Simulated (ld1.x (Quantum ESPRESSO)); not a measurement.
# A TM potential for Mn, from input to tests

Task: generate the file, and judge it by its errors in other configurations, its logarithmic derivatives, its ghosts and its cutoff.

Program: ld1.x (Quantum ESPRESSO) 7.5. Reference atom: PBEsol, scalar-relativistic, spherical and spin-unpolarised. All values are calculated.

## Step 1: Settings

The settings as typed:

| Item | Value |
| --- | --- |
| element | manganese (Mn, Z = 25) |
| type | norm-conserving Troullier–Martins (Kleinman–Bylander form) |
| frozen core | [Ar] |
| valence charge | 7 |
| reference configuration | 3d5 4s2 4p0 |
| partial waves | 4s (bound): rc 2.50 bohr; 3d (bound): rc 1.10 bohr; 4p (bound, empty): rc 3.60 bohr |
| local potential | the p channel |
| core correction | Bessel-smoothed model core, default radius (core density twice the valence density) |

An earlier all-electron run gives the scale for the radii.

All-electron outer shells of the reference configuration (PBEsol, scalar-relativistic, ld1.x):

```tsv
shell	level (eV)	outermost node (bohr)	outermost maximum (bohr)
3s	-85.64	0.34	0.74
3p	-54.48	0.31	0.75
3d	-6.79	–	0.76
4s	-5.12	1.05	2.51
4p	-1.35	1.16	3.38
```

## Step 2: Generation

File Mn.in:

```
 &input
   title='Mn', zed=25., rel=1, dft='PBESOL', iswitch=3,
   config='[Ar] 3d5 4s2 4p0',
   nld=3, rlderiv=3.90, eminld=-2.0, emaxld=5.0, deld=0.02
 /
 &inputp
   pseudotype=2, tm=.true., lloc=1,
   nlcc=.true., new_core_ps=.true.,
   file_pseudopw='Mn.UPF', file_wfcaegen='ae.wfc', file_wfcncgen='nc.wfc', file_beta='beta', file_chi='chi'
 /
3
4S  1  0   2.00   0.00  2.50  2.50  0.0
3D  3  2   5.00   0.00  1.10  1.10  0.0
4P  2  1   0.00   0.00  3.60  3.60  0.0
 &test
   configts(1)='3d5 4s2 4p0'
 /
```

Started as:

```console
ld1.x < Mn.in > Mn.out
```

The output, Mn.out (without the banner and most projector matrices):

```text
     Program LD1 v.7.5
     --------------------------- All-electron run ----------------------------

     Mn
     scalar relativistic calculation

     atomic number is 25.00
     dft =PBESOL   lsd =0 sic =0 latt =0  beta=0.20 tr2=1.0E-14
     Exchange-correlation= PBESOL
                           (   1   4  10   8   0   0   0)
     mesh =1187 r(mesh) = 100.09544 a.u. xmin = -7.00 dx = 0.01250
     1 Ry =  13.60569312 eV, c = 137.03599908

     n l     nl                  e(Ry)          e(Ha)          e(eV)
     1 0     1S 1( 2.00)      -472.0547      -236.0274     -6422.6318
     2 0     2S 1( 2.00)       -54.6174       -27.3087      -743.1073
     2 1     2P 1( 6.00)       -46.2864       -23.1432      -629.7589
     3 0     3S 1( 2.00)        -6.2947        -3.1474       -85.6441
     3 1     3P 1( 6.00)        -4.0044        -2.0022       -54.4824
     3 2     3D 1( 5.00)        -0.4993        -0.2497        -6.7940
     4 0     4S 1( 2.00)        -0.3766        -0.1883        -5.1246
     4 1     4P 1( 0.00)        -0.0990        -0.0495        -1.3473

     final scf error:  8.7E-15 reached in  28 iterations

     Etot =   -2314.330920 Ry,   -1157.165460 Ha,  -31488.076280 eV

     Ekin =    2339.588539 Ry,    1169.794269 Ha,   31831.723693 eV
     Encl =   -5527.166570 Ry,   -2763.583285 Ha,  -75200.932189 eV
     Eh   =     974.781424 Ry,     487.390712 Ha,   13262.576924 eV
     Exc  =    -101.534313 Ry,     -50.767157 Ha,   -1381.444708 eV

     normalization and overlap integrals

     s(1S/1S) =  1.000000  <r> =   0.0609  <r2> =    0.0050  r(max) =   0.0400
     s(2S/2S) =  1.000000  <r> =   0.2797  <r2> =    0.0924  r(max) =   0.2331
     s(2P/2P) =  1.000000  <r> =   0.2473  <r2> =    0.0752  r(max) =   0.1885
     s(3S/3S) =  1.000000  <r> =   0.8522  <r2> =    0.8387  r(max) =   0.7361
     s(3P/3P) =  1.000000  <r> =   0.9048  <r2> =    0.9664  r(max) =   0.7547
     s(3D/3D) =  1.000000  <r> =   1.2237  <r2> =    2.0297  r(max) =   0.7642
     s(4S/4S) =  1.000000  <r> =   3.0808  <r2> =   11.0264  r(max) =   2.5058
     s(4P/4P) =  1.000000  <r> =   4.4782  <r2> =   24.1204  r(max) =   3.3825

     ------------------------ End of All-electron run ------------------------

     --------------------- Generating NC pseudopotential ---------------------

      Generating local pot.: lloc=1, matching radius rcloc =   3.6000

      Computing core charge for nlcc:

       r > 1.08 : true rho core
      Core charge pseudized with two Bessel functions
      Integrated core pseudo-charge :  10.41

      Wfc   4S  rcut= 2.475  Using Troullier-Martins method

      Wfc   3D  rcut= 1.112  Using Troullier-Martins method

     ------------------- End of pseudopotential generation -------------------

     [... the all-electron block is printed once more ...]


     Computing logarithmic derivative in   3.90553
     Computing logarithmic derivative in   3.90553
     Computing the partial wave expansion
     R is outside the sphere for l=    0 j= 0.00
       no projector for channel:   1
     R is outside the sphere for l=    2 j= 0.00

     ---------------------- Testing the pseudopotential ----------------------

     Mn
     scalar relativistic calculation

     atomic number is 25.00   valence charge is  7.00
     dft =PBESOL   lsd =0 sic =0 latt =0  beta=0.20 tr2=1.0E-14
     mesh =1187 r(mesh) = 100.09544 xmin = -7.00 dx = 0.01250

     n l     nl             e AE (Ry)        e PS (Ry)    De AE-PS (Ry)
     3 2     3D   1( 5.00)       -0.49935       -0.49934       -0.00001
     1 0     4S   1( 2.00)       -0.37665       -0.37665        0.00000
     2 1     4P   1( 0.00)       -0.09902       -0.09902        0.00000

     eps = 2.3E-16  iter =  6

     Etot =   -2314.330920 Ry,   -1157.165460 Ha,  -31488.076280 eV
     Etotps =   -49.438317 Ry,     -24.719159 Ha,    -672.642576 eV

     Ekin =      56.464685 Ry,      28.232342 Ha,     768.241173 eV
     Encl =     -49.237458 Ry,     -24.618729 Ha,    -669.909743 eV
     Ehrt =      27.661131 Ry,      13.830565 Ha,     376.348855 eV
     Ecxc =     -29.509808 Ry,     -14.754904 Ha,    -401.501387 eV
     (Ecc =     -19.332252 Ry,      -9.666126 Ha,    -263.028684 eV)
     Epseu=     -54.816867 Ry,     -27.408434 Ha,    -745.821474 eV

     ---------------------- End of pseudopotential test ----------------------
```

Run time: 2 s. Hardware: 1 thread of Neoverse-V1, shared host. (Generation and the later configuration tests together.)

All-electron and pseudo partial waves u(r) = r·R(r), from the program's wave files:

| r (bohr) | 3d AE | 3d PS |
| --- | --- | --- |
| 0.180 | 0.2010 | 0.0899 |
| 0.360 | 0.5745 | 0.4796 |
| 0.540 | 0.8078 | 0.8425 |
| 0.720 | 0.8861 | 0.9232 |
| 0.900 | 0.8683 | 0.8731 |
| 1.080 | 0.8053 | 0.8053 |
| 1.260 | 0.7260 | 0.7260 |
| 1.440 | 0.6448 | 0.6448 |
| 1.620 | 0.5682 | 0.5682 |
| 1.800 | 0.4990 | 0.4990 |
| 1.980 | 0.4376 | 0.4376 |
| 2.160 | 0.3836 | 0.3836 |
| 2.340 | 0.3364 | 0.3364 |
| 2.520 | 0.2951 | 0.2951 |
| 2.700 | 0.2590 | 0.2590 |
| 2.880 | 0.2273 | 0.2273 |
| 3.060 | 0.1995 | 0.1995 |
| 3.240 | 0.1751 | 0.1751 |
| 3.420 | 0.1536 | 0.1536 |
| 3.600 | 0.1348 | 0.1348 |
| 3.780 | 0.1182 | 0.1182 |
| 3.960 | 0.1036 | 0.1036 |
| 4.140 | 0.0908 | 0.0908 |
| 4.320 | 0.0796 | 0.0796 |
| 4.500 | 0.0697 | 0.0697 |
| 4.680 | 0.0611 | 0.0611 |

## Step 3: Configuration tests

File Mn.test.in:

```
 &input
   title='Mn', zed=25., rel=1, dft='PBESOL', iswitch=2,
   config='[Ar] 3d5 4s2 4p0'
 /
 &test
   file_pseudo='Mn.UPF', nconf=8,
   configts(1)='3d5 4s2 4p0',
   configts(2)='3d5 4s1 4p0',
   configts(3)='3d5 4s0 4p0',
   configts(4)='3d4 4s0 4p0',
   configts(5)='3d6 4s1 4p0',
   configts(6)='3d3 4s0 4p0',
   configts(7)='3d5 4s1 4p1',
   configts(8)='3d4 4s2 4p1'
 /
```

Started as:

```console
ld1.x < Mn.test.in > Mn.test.out
```

Mn.test.out, the pseudopotential blocks, each with the warnings that came before it:

```text
     ---------------------- Testing the pseudopotential ----------------------

     Mn
     scalar relativistic calculation

     atomic number is 25.00   valence charge is  7.00
     dft =PBESOL   lsd =0 sic =0 latt =0  beta=0.20 tr2=1.0E-14
     mesh =1187 r(mesh) = 100.09544 xmin = -7.00 dx = 0.01250

     n l     nl             e AE (Ry)        e PS (Ry)    De AE-PS (Ry)
     3 2     3D   1( 5.00)       -0.49935       -0.49934       -0.00001
     1 0     4S   1( 2.00)       -0.37665       -0.37665        0.00000
     2 1     4P   1( 0.00)       -0.09902       -0.09902        0.00000

     eps = 4.6E-16  iter =  6

     Etot =   -2314.330920 Ry,   -1157.165460 Ha,  -31488.076280 eV
     Etotps =   -49.438318 Ry,     -24.719159 Ha,    -672.642577 eV

     Ekin =      56.464685 Ry,      28.232342 Ha,     768.241170 eV
     Encl =     -49.237458 Ry,     -24.618729 Ha,    -669.909742 eV
     Ehrt =      27.661131 Ry,      13.830565 Ha,     376.348854 eV
     Ecxc =     -29.509808 Ry,     -14.754904 Ha,    -401.501387 eV
     (Ecc =     -19.332252 Ry,      -9.666126 Ha,    -263.028684 eV)
     Epseu=     -54.816867 Ry,     -27.408434 Ha,    -745.821472 eV

     ---------------------- End of pseudopotential test ----------------------

     Warning: n=3, l=2 expected 0 nodes, found 1
     ---------------------- Testing the pseudopotential ----------------------

     Mn
     [...]
     n l     nl             e AE (Ry)        e PS (Ry)    De AE-PS (Ry)
     3 2     3D   1( 5.00)       -1.09763       -1.09720       -0.00042
     1 0     4S   1( 1.00)       -0.87298       -0.87549        0.00251
     2 1     4P   1( 0.00)       -0.52585       -0.52848        0.00262

     eps = 2.9E-17  iter =  9

     Etot =   -2313.711153 Ry,   -1156.855577 Ha,  -31479.643927 eV
     Etotps =   -48.817342 Ry,     -24.408671 Ha,    -664.193778 eV
     dEtot_ae =       0.619766 Ry
     dEtot_ps =       0.620975 Ry,   Delta E=      -0.001209 Ry

     [...]
     ---------------------- End of pseudopotential test ----------------------

     ---------------------- Testing the pseudopotential ----------------------

     Mn
     [...]
     n l     nl             e AE (Ry)        e PS (Ry)    De AE-PS (Ry)
     3 2     3D   1( 5.00)       -1.78459       -1.77957       -0.00502  !
     1 0     4S   1( 0.00)       -1.41309       -1.41643        0.00334
     2 1     4P   1( 0.00)       -1.00490       -1.01383        0.00893  !

     eps = 2.8E-15  iter =  9

     Etot =   -2312.571083 Ry,   -1156.285542 Ha,  -31464.132484 eV
     Etotps =   -47.673764 Ry,     -23.836882 Ha,    -648.634597 eV
     dEtot_ae =       1.759837 Ry
     dEtot_ps =       1.764554 Ry,   Delta E=      -0.004717 Ry

     [...]
     ---------------------- End of pseudopotential test ----------------------

     ---------------------- Testing the pseudopotential ----------------------

     Mn
     [...]
     n l     nl             e AE (Ry)        e PS (Ry)    De AE-PS (Ry)
     3 2     3D   1( 4.00)       -3.02539       -3.12098        0.09559  !
     1 0     4S   1( 0.00)       -2.19616       -2.18204       -0.01412  !
     2 1     4P   1( 0.00)       -1.70098       -1.72694        0.02596  !

     eps = 1.9E-16  iter =  7

     Etot =   -2310.183860 Ry,   -1155.091930 Ha,  -31431.652658 eV
     Etotps =   -45.244825 Ry,     -22.622413 Ha,    -615.587209 eV
     dEtot_ae =       4.147060 Ry
     dEtot_ps =       4.193492 Ry,   Delta E=      -0.046432 Ry

     [...]
     ---------------------- End of pseudopotential test ----------------------

     ---------------------- Testing the pseudopotential ----------------------

     Mn
     [...]
     n l     nl             e AE (Ry)        e PS (Ry)    De AE-PS (Ry)
     3 2     3D   1( 6.00)       -0.24924       -0.22138       -0.02786  !
     1 0     4S   1( 1.00)       -0.30431       -0.31316        0.00885  !
     2 1     4P   1( 0.00)       -0.06519       -0.07111        0.00592  !

     eps = 5.5E-15  iter = 14

     Etot =   -2314.357796 Ry,   -1157.178898 Ha,  -31488.441945 eV
     Etotps =   -49.442033 Ry,     -24.721017 Ha,    -672.693135 eV
     dEtot_ae =      -0.026876 Ry
     dEtot_ps =      -0.003716 Ry,   Delta E=      -0.023160 Ry

     [...]
     ---------------------- End of pseudopotential test ----------------------

     Warning: n=1, l=0 expected 0 nodes, found 1
     ---------------------- Testing the pseudopotential ----------------------

     Mn
     [...]
     n l     nl             e AE (Ry)        e PS (Ry)    De AE-PS (Ry)
     3 2     3D   1( 3.00)       -4.46030       -4.67920        0.21890  !
     1 0     4S   1( 0.00)       -3.08143       -3.19291        0.11148  !
     2 1     4P   1( 0.00)       -2.50771       -2.58210        0.07439  !

     eps = 3.7E-17  iter =  7

     Etot =   -2306.455933 Ry,   -1153.227966 Ha,  -31380.931622 eV
     Etotps =   -41.359890 Ry,     -20.679945 Ha,    -562.729968 eV
     dEtot_ae =       7.874987 Ry
     dEtot_ps =       8.078428 Ry,   Delta E=      -0.203441 Ry

     [...]
     ---------------------- End of pseudopotential test ----------------------

     ---------------------- Testing the pseudopotential ----------------------

     Mn
     [...]
     n l     nl             e AE (Ry)        e PS (Ry)    De AE-PS (Ry)
     3 2     3D   1( 5.00)       -0.61356       -0.61362        0.00006
     1 0     4S   1( 1.00)       -0.44865       -0.44902        0.00037
     2 1     4P   1( 1.00)       -0.15564       -0.15582        0.00018

     eps = 2.6E-15  iter =  9

     Etot =   -2314.045442 Ry,   -1157.022721 Ha,  -31484.192156 eV
     Etotps =   -49.152666 Ry,     -24.576333 Ha,    -668.756092 eV
     dEtot_ae =       0.285478 Ry
     dEtot_ps =       0.285651 Ry,   Delta E=      -0.000174 Ry

     [...]
     ---------------------- End of pseudopotential test ----------------------

     ---------------------- Testing the pseudopotential ----------------------

     Mn
     [...]
     n l     nl             e AE (Ry)        e PS (Ry)    De AE-PS (Ry)
     3 2     3D   1( 4.00)       -0.95585       -1.05839        0.10254  !
     1 0     4S   1( 2.00)       -0.52892       -0.52870       -0.00022
     2 1     4P   1( 1.00)       -0.19238       -0.19288        0.00050

     eps = 4.6E-15  iter = 12

     Etot =   -2313.755543 Ry,   -1156.877772 Ha,  -31480.247880 eV
     Etotps =   -48.816857 Ry,     -24.408428 Ha,    -664.187175 eV
     dEtot_ae =       0.575377 Ry
     dEtot_ps =       0.621461 Ry,   Delta E=      -0.046084 Ry

     [...]
     ---------------------- End of pseudopotential test ----------------------
```

Excitation and ionisation energies from 3d5 4s2 4p0, with the error of the potential. A star marks tests that logged a warning. The frozen-core shift comes from a second all-electron run, not shown, with the core orbitals held at their reference shape; it is that run's ΔE less the relaxed one.

```csv
valence configuration,charge,ΔE all-electron (eV),error AE − PS (meV),frozen-core shift (meV)
3d5 4s1 4p0 *,+1,8.432,-16,+2.3
3d5 4s0 4p0,+2,23.944,-64,+11
3d4 4s0 4p0,+3,56.424,-632,+341
3d6 4s1 4p0,0,-0.366,-315,+77
3d3 4s0 4p0 *,+4,107.145,-2768,+1873
3d5 4s1 4p1,0,3.884,-2.4,+0.8
3d4 4s2 4p1,0,7.828,-627,+190
```

## Step 4: Scattering by logarithmic derivatives

Taken from the files of the generation run. The phase is arctan(r·u′/u) with u = r·R, unwrapped, with energies in Ry. A pole is an energy at which the radial function vanishes at the test radius. The pseudo phase is shifted by a multiple of π to meet the all-electron one at the reference energy. Levels narrower than the energy grid can be missing from the poles. The last column is the largest difference on the grid between −1 and +1 Ry.

| channel | radius (bohr) | reference (Ry) | poles AE | poles PS | window around the reference with phases within 0.05 rad (Ry) | largest difference near zero (rad) |
| --- | --- | --- | --- | --- | --- | --- |
| s | 3.91 | -0.38 | -0.01, 3.11 | -0.01, 3.79 | below 0.8 | 0.060 |
| p | 3.91 | -0.10 | 0.55, 3.76 | 0.54, 3.25 | below 1.3 | 0.013 |
| d | 3.91 | -0.50 | -0.48, 1.59, 4.88 | -0.48, 1.93 | below 0.2 | 0.356 |

Phases (rad) along the scan:

| E (Ry) | d AE | d PS | s AE | s PS |
| --- | --- | --- | --- | --- |
| -2.00 | 1.393 | 1.393 | 1.365 | 1.365 |
| -1.52 | 1.367 | 1.367 | 1.319 | 1.320 |
| -1.04 | 1.324 | 1.325 | 1.212 | 1.214 |
| -0.56 | 1.075 | 1.079 | 0.402 | 0.406 |
| -0.08 | -1.968 | -1.956 | -1.528 | -1.525 |
| 0.40 | -2.615 | -2.459 | -1.740 | -1.728 |
| 0.88 | -4.330 | -4.154 | -1.980 | -1.920 |
| 1.36 | -4.646 | -4.570 | -3.260 | -2.614 |
| 1.84 | -4.771 | -4.697 | -4.401 | -4.182 |
| 2.32 | -4.897 | -4.776 | -4.595 | -4.508 |
| 2.80 | -5.268 | -4.859 | -4.676 | -4.614 |
| 3.28 | -7.281 | -5.017 | -4.730 | -4.671 |
| 3.76 | -7.681 | -5.838 | -4.778 | -4.710 |
| 4.24 | -7.784 | -7.447 | -4.840 | -4.743 |
| 4.72 | -7.839 | -7.688 | -4.959 | -4.775 |

## Step 5: Plane-wave convergence, by spherical Bessel functions

A separate test, outside the generator: the pseudo-atom's Hamiltonian at the reference potential is diagonalised in spherical Bessel functions j_l(qr) that vanish at 20 bohr, with q² up to the cutoff.

All-electron valence levels (Ry): 4s -0.3766, 3d -0.4994, 4p -0.0990. The lowest levels of each channel (Ry) by cutoff; the last column sums, over occupied levels, occupation times the distance from the level at 400 Ry. A positive value at high cutoff is not a bound level.

| cutoff (Ry) | s #1 | s #2 | d #1 | p #1 | f #1 | Σ f·Δε (mRy) |
| --- | --- | --- | --- | --- | --- | --- |
| 8 | -4.6009 | -0.3743 | 0.0578 | -0.0990 | 0.1105 | 2790.2 |
| 21 | -5.2494 | -0.3765 | 0.0576 | -0.0990 | 0.1105 | 2785.0 |
| 45 | -5.2984 | -0.3766 | 0.0565 | -0.0990 | 0.1105 | 2779.4 |
| 70 | -5.2999 | -0.3766 | -0.0643 | -0.0990 | 0.1105 | 2175.5 |
| 120 | -5.3001 | -0.3766 | -0.4733 | -0.0990 | 0.1105 | 130.5 |
| 160 | -5.3001 | -0.3766 | -0.4986 | -0.0990 | 0.1105 | 3.5 |
| 180 | -5.3001 | -0.3766 | -0.4992 | -0.0990 | 0.1105 | 1.0 |
| 230 | -5.3001 | -0.3766 | -0.4992 | -0.0990 | 0.1105 | 0.6 |
| 400 | -5.3001 | -0.3766 | -0.4994 | -0.0990 | 0.1105 | 0.0 |

The sum stays within 10 mRy from 160 Ry and within 1 mRy from 180 Ry. The sum leaves out empty levels, which can need more. Ghost test: ghost state, bound below the all-electron valence or empty levels of the same l: s at -72.1 eV.

## Step 6: Summary of results

| quantity | value |
| --- | --- |
| cutoffs for 10 and 1 mRy, occupied levels | 160 Ry and 180 Ry |
| bound ghosts | s at -72.11 eV |
| largest test error (AE − PS) | -2768 meV, for 3d3 4s0 4p0 (one of 2 tests with a warning) |
| largest phase difference near zero energy, channels read | 0.356 rad |

It has a bound ghost (s), a state that the atom doesn't have, and that rules the file out. By total energies transferability is poor: the largest error is 2768 meV on 107.1 eV, for 3d3 4s0 4p0. The potential is very hard: the looser tolerance needs 160 Ry. The slowest occupied level is 3d: taken alone it needs 160 Ry to come within 1 mRy, against 18 Ry for 4s. Near zero energy the largest phase difference among the channels read is 0.36 rad, in the d channel. All of this concerns the isolated atom, not yet a solid.
